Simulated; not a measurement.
# C2H3NSe, SMILES N#CC[SeH]: harmonic frequencies at the relaxed geometry

Computed with an electronic-structure code through its Python package.

`freq_c2h3nse.py`:
```python
import dft
import numpy as np

mol = (
    dft.Crystal.molecule()
    .atom("N", (-0.5921, -1.6662, 1.883))
    .atom("C", (-0.2423, -0.8679, 1.0919))
    .atom("C", (0.2374, 0.0927, 0.0951))
    .atom("Se", (-0.9296, 0.2718, -1.3531))
    .atom("H", (1.2437, -0.2762, -0.3055))
    .atom("H", (0.4121, 1.0949, 0.5923))
    .atom("H", (-0.0679, 1.2828, -2.0495))
)

calculation = (
    mol.calculation()
    .basis(gaussian="def2-SVP")
    .functional("PBE0")
)
symbols = [site.symbol for site in mol.cartesian_sites]
start = np.array([site.position_ang for site in mol.cartesian_sites], dtype=float)
def progress(event):
    if event["event"] == "relax_step":
        row = event["data"]
        print(f"step {row['step']:3d}  E = {row['lagrangian_ev']:.6f} eV  max force {row['allowed_force_max_ev_ang']:.4f} eV/A")


summary = calculation.relax(force_tolerance=0.003, max_steps=100).session().plan().execute(on_event=progress).report
end = np.array(summary["positions_ang"])

print("bond        before    after (A)")
for i, j in [(0, 1), (1, 2), (2, 3), (2, 4), (2, 5), (3, 6)]:
    d0, d1 = (np.linalg.norm(xyz[i] - xyz[j]) for xyz in (start, end))
    print(f"{symbols[i]}{i}-{symbols[j]}{j}".ljust(10), f"{d0:8.4f} {d1:8.4f}")

minimum = dft.Crystal.molecule()
for symbol, xyz in zip(symbols, end):
    minimum = minimum.atom(symbol, xyz.tolist())
vibrating = minimum.calculation()
vibrating = vibrating.basis(gaussian="def2-SVP")
vibrating = vibrating.functional("PBE0").phonons(temperatures=(298.15, 498.15, 100))
vib = vibrating.run(threads=1, backend="cpu").report["vibrations"]
sums = vib["harmonic_sums"]
modes = [m["omega_inv_cm"] for m in sums["modes_at_gamma"] if m["rigid_motion"] == "no"]
print("frequencies (1/cm):", " ".join(f"{w:.0f}" for w in modes))
print("imaginary modes:", sum(w < 0 for w in modes), " zero-point energy:", round(sums["zero_point_energy_ev"], 4), "eV")
print("T (K)   F_vib (eV)   S_vib (meV/K)   C_vib (meV/K)")
for row in zip(sums["temperatures_k"], sums["vibrational_free_energy_ev"], vib["entropy_ev_per_k"], vib["heat_capacity_ev_per_k"]):
    print(f"{row[0]:6.1f} {row[1]:11.4f} {1000 * row[2]:13.4f} {1000 * row[3]:15.4f}")

heavier = vibrating.phonons(masses={"H": 2.014102}).run(threads=1, backend="cpu").report["vibrations"]["harmonic_sums"]
print("deuterated (1/cm):", " ".join(f"{m['omega_inv_cm']:.0f}" for m in heavier["modes_at_gamma"] if m["rigid_motion"] == "no"))
print("zero-point energy falls by", round(sums["zero_point_energy_ev"] - heavier["zero_point_energy_ev"], 4), "eV")
```

`python freq_c2h3nse.py` gives:
```text
step   1  E = -68938.691789 eV  max force 2.4284 eV/A
step   2  E = -68938.858154 eV  max force 0.8562 eV/A
step   3  E = -68938.878829 eV  max force 0.2687 eV/A
step   4  E = -68938.881858 eV  max force 0.1233 eV/A
step   5  E = -68938.882591 eV  max force 0.0416 eV/A
step   6  E = -68938.882771 eV  max force 0.0067 eV/A
step   7  E = -68938.882774 eV  max force 0.0007 eV/A
bond        before    after (A)
N0-C1        1.1771   1.1574
C1-C2        1.4651   1.4497
C2-Se3       1.8685   1.9719
C2-H4        1.1442   1.0992
C2-H5        1.1323   1.0992
Se3-H6       1.4999   1.4715
frequencies (1/cm): 125 149 375 441 656 816 836 1001 1153 1214 1430 2411 2457 3103 3175
imaginary modes: 0  zero-point energy: 1.199 eV
T (K)   F_vib (eV)   S_vib (meV/K)   C_vib (meV/K)
 298.1      1.1511        0.3699          0.4241
 398.1      1.1070        0.5100          0.5468
 498.1      1.0493        0.6437          0.6467
deuterated (1/cm): 90 146 341 438 544 660 661 850 875 990 1129 1749 2255 2358 2411
zero-point energy falls by 0.2382 eV
```

Notes:
- These settings explore the input space; basis and method may be short of convergence.
- The frequencies are harmonic and unscaled, in a modest basis. The result belongs to the one conformer reached from this start, and soft torsions count as harmonic oscillators.
- The whole script took 4 min on 1 thread of Arm Neoverse V2 (shared host), peak memory 0.26 GiB.

(Lines on the test bed's own set-up are left out of the output.)
